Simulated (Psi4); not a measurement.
# One shape, several levels: GeH2Cl (SMILES [Cl][GeH2])

We compute a comparison of 3 runs (UHF/cc-pVTZ, UMP2/pcseg-2) of GeH2Cl. 

The calculation is run with Psi4 1.11.

## (1) The structure to begin with

The species is GeH2Cl (4 atoms), meant as a doublet with charge 0. SMILES: `[Cl][GeH2]`. The shape is that of a PBE0-D4/def2-TZVP optimisation.

Bond lengths: Cl1–Ge2 2.156 Å, Ge2–H3 1.546 Å, Ge2–H4 1.546 Å. Angles: Cl1–Ge2–H3 106.8°, Cl1–Ge2–H4 106.8°, H3–Ge2–H4 112.3°.

## (2) A single-point energy at UHF/cc-pVTZ (run 1)

Input file job.in:

```
memory 1600 MB

molecule {
  0 2
  Cl    -1.562900     0.305200     0.993500
  Ge     0.106700    -0.451100    -0.141600
  H      0.072700     0.259600    -1.514200
  H      1.383400    -0.113700     0.662300
  symmetry c1
  no_reorient
  no_com
}

set globals {
  basis cc-pVTZ
  reference uhf
  puream true
  e_convergence 1e-09
  d_convergence 1e-08
  scf_type pk
  maxiter 200
}

E, wfn = energy("hf", return_wfn=True)
oeprop(wfn, "MULLIKEN_CHARGES", "MAYER_INDICES", "QUADRUPOLE", title="HF")
```

Started as:

```sh
psi4 -i job.in -o job.out -n 1
```

job.out:

```text
[...]
  Running in c1 symmetry.
[...]
  Nuclear repulsion =  161.647276263878894
[...]
  Multiplicity = 2
[...]
  Nalpha       = 26
  Nbeta        = 25
[...]
    Number of basis functions: 105
[...]
   @UHF iter   1: -2535.04664208684335   -3.16999e+00   1.85961e-02 DIIS/ADIIS
[...]
   @UHF iter  15: -2536.10020220459865    2.27374e-12   5.34112e-09 DIIS
[...]
   @S^2 Observed:                7.549598684E-01
[...]
  @UHF Final Energy: -2536.10020220459865
   => Energetics <=
    Nuclear Repulsion Energy =            161.6472762638788936
    One-Electron Energy =               -3854.0551718136957788
    Two-Electron Energy =                1156.3076933452182402
    Total Energy =                      -2536.1002022045986450
  UHF NO Occupations:
  HONO-2 :   24  A 1.9996503
  HONO-1 :   25  A 1.9983849
[...]
 Multipole Moments:
 ------------------------------------------------------------------------------------
     Multipole            Electronic (a.u.)      Nuclear  (a.u.)        Total (a.u.)
 ------------------------------------------------------------------------------------
 L = 1.  Multiply by 2.5417464519 to convert [e a0] to [Debye]
 Dipole X            :         41.6291008          -41.0047893            0.6243115
 Dipole Y            :         16.8999809          -17.1982085           -0.2982276
 Dipole Z            :        -22.1709719           21.7439447           -0.4270272
 Magnitude           :                                                    0.8130540
 L = 2.  Multiply by 1.3450342976 to convert [e a0^2] to [Debye ang]
 Quadrupole XX       :       -181.3676516          156.4431946          -24.9244570
 Quadrupole XY       :         35.0374646          -34.9521750            0.0852895
[...]
```

Wall time 17 s (1 thread of AMD EPYC 9R45 (Zen 5), shared host); peak memory 1.2 GiB.

## (3) A single-point energy at UMP2/pcseg-2 (fitted SCF) (run 2)

Input file run.py:

```python
import psi4

psi4.set_memory(1600000000)
psi4.set_num_threads(1)
psi4.core.set_output_file('output.dat', False)

geom = psi4.geometry("""
0 2
Cl    -1.562900     0.305200     0.993500
Ge     0.106700    -0.451100    -0.141600
H      0.072700     0.259600    -1.514200
H      1.383400    -0.113700     0.662300
symmetry c1
no_reorient
no_com
""")

psi4.set_options(dict(basis='pcseg-2', reference='uhf', scf_type='df', freeze_core=True, mp2_type='conv', basis_guess=True))

e, wfn = psi4.energy("mp2", return_wfn=True)
print(f'mp2 energy: {e:.10f} Eh')
```

Started as:

```sh
python run.py
```

output.dat:

```text
[...]
  Running in c1 symmetry.
[...]
  Nuclear repulsion =  161.647276263878894
[...]
  Multiplicity = 2
[...]
  Nalpha       = 26
  Nbeta        = 25
[...]
    Number of basis functions: 39
[...]
   @DF-UHF iter   1: -2532.17869544431733   -3.69060e+00   2.90827e-02 DIIS/ADIIS
[...]
   @DF-UHF iter  13: -2536.06476332616239   -7.27596e-12   3.90256e-09 DIIS
[...]
   @S^2 Observed:                7.548496343E-01
[...]
  @DF-UHF Final Energy: -2536.06476332616239
   => Energetics <=
    Nuclear Repulsion Energy =            161.6472762638788936
    One-Electron Energy =               -3855.4030388352098271
    Two-Electron Energy =                1157.6909992451680864
    Total Energy =                      -2536.0647633261623923
  UHF NO Occupations:
  HONO-2 :   24  A 1.9996610
  HONO-1 :   25  A 1.9983954
[...]
 Multipole Moments:
 ------------------------------------------------------------------------------------
     Multipole            Electronic (a.u.)      Nuclear  (a.u.)        Total (a.u.)
 ------------------------------------------------------------------------------------
 L = 1.  Multiply by 2.5417464519 to convert [e a0] to [Debye]
 Dipole X            :         41.6491815          -41.0047893            0.6443923
 Dipole Y            :         16.8773089          -17.1982085           -0.3208996
 Dipole Z            :        -22.1869517           21.7439447           -0.4430070
 Magnitude           :                                                    0.8452651
[...]
	SCS-MP2 Total Energy (a.u.)        : -2536.40626502231726
	SOS-MP2 Total Energy (a.u.)        : -2536.37646529923541
	SCSN-MP2 Total Energy (a.u.)       : -2536.22210586403389
[...]
	SOS-PI-MP2 Total Energy (a.u.)     : -2536.42841562808098
[...]
	MP2 Total Energy (a.u.)            : -2536.41391413963493
[...]
```

The script printed:

```text
mp2 energy: -2536.4139141396 Eh
```

Wall time 7.8 s (1 thread of AMD EPYC 9R45 (Zen 5), shared host); peak memory 0.69 GiB.

## (4) A single-point energy at UMP2/pcseg-2 (fitted SCF, Cartesian functions) (run 3)

Input file clgeh2.dat:

```
memory 1600 MB

molecule mol {
  0 2
  Cl    -1.562900     0.305200     0.993500
  Ge     0.106700    -0.451100    -0.141600
  H      0.072700     0.259600    -1.514200
  H      1.383400    -0.113700     0.662300
  units angstrom
  symmetry c1
  no_reorient
  no_com
}

set basis pcseg-2
set reference uhf
set scf_type df
set freeze_core false
set mp2_type conv
set puream false
set df_scf_guess false

energy('mp2')
```

Started as:

```sh
psi4 -i clgeh2.dat -o clgeh2.out -n 1
```

clgeh2.out:

```text
[...]
  Running in c1 symmetry.
[...]
  Nuclear repulsion =  161.647276263878894
[...]
  Multiplicity = 2
[...]
  Nalpha       = 26
  Nbeta        = 25
[...]
    Number of basis functions: 118
[...]
   @DF-UHF iter   1: -2535.01065506074747   -3.16838e+00   1.74770e-02 DIIS/ADIIS
[...]
   @DF-UHF iter  15: -2536.06791964990862   -1.00044e-11   5.24789e-09 DIIS
[...]
   @S^2 Observed:                7.548633610E-01
[...]
  @DF-UHF Final Energy: -2536.06791964990862
   => Energetics <=
    Nuclear Repulsion Energy =            161.6472762638788936
    One-Electron Energy =               -3855.4151540655766439
    Two-Electron Energy =                1157.6999581517891329
    Total Energy =                      -2536.0679196499086174
  UHF NO Occupations:
  HONO-2 :   24  A 1.9996642
  HONO-1 :   25  A 1.9983874
[...]
 Multipole Moments:
 ------------------------------------------------------------------------------------
     Multipole            Electronic (a.u.)      Nuclear  (a.u.)        Total (a.u.)
 ------------------------------------------------------------------------------------
 L = 1.  Multiply by 2.5417464519 to convert [e a0] to [Debye]
 Dipole X            :         41.6479129          -41.0047893            0.6431237
 Dipole Y            :         16.8739168          -17.1982085           -0.3242917
 Dipole Z            :        -22.1867687           21.7439447           -0.4428240
 Magnitude           :                                                    0.8454976
[...]
	SCS-MP2 Total Energy (a.u.)        : -2536.55283924051673
	SOS-MP2 Total Energy (a.u.)        : -2536.50704347403052
	SCSN-MP2 Total Energy (a.u.)       : -2536.30972129695465
[...]
	SOS-PI-MP2 Total Energy (a.u.)     : -2536.58023077805092
[...]
	MP2 Total Energy (a.u.)            : -2536.57124346946830
[...]
```

It took 12 s on 1 thread of AMD EPYC 9R45 (Zen 5), shared host; peak memory 1.1 GiB.

## (5) All runs side by side

| run | level | integrals | integral approximation | frozen core orbitals | energy (Eh) | HOMO energy (eV) | LUMO energy (eV) | ⟨S²⟩ | wall time |
| --- | --- | --- | --- | --- | --- | --- | --- | --- | --- |
| 1 | UHF/cc-pVTZ | pk | none | 0 | -2536.100202 | -9.52 | 0.45 | 0.755 | 17 s |
| 2 | UMP2/pcseg-2 (fitted SCF) | df | program's default | 14 | -2536.413914 | -9.54 | 0.38 | 0.755 | 7.8 s |
| 3 | UMP2/pcseg-2 (fitted SCF, Cartesian functions) | df | program's default | 0 | -2536.571243 | -9.54 | 0.37 | 0.755 | 12 s |

## (6) Outcome

```
                                                         quantity           value
                                              run 3: total energy  -2536.57124 Eh
run 3: HOMO energy (Hartree–Fock orbitals) (highest over α and β)        -9.54 eV
 run 3: LUMO energy (Hartree–Fock orbitals) (lowest over α and β)         0.37 eV
                                        run 3: correlation energy      -503.3 mEh
                         run 3: ⟨S²⟩ of the reference determinant           0.755
```

All runs together took 37 s, the longest 17 s.
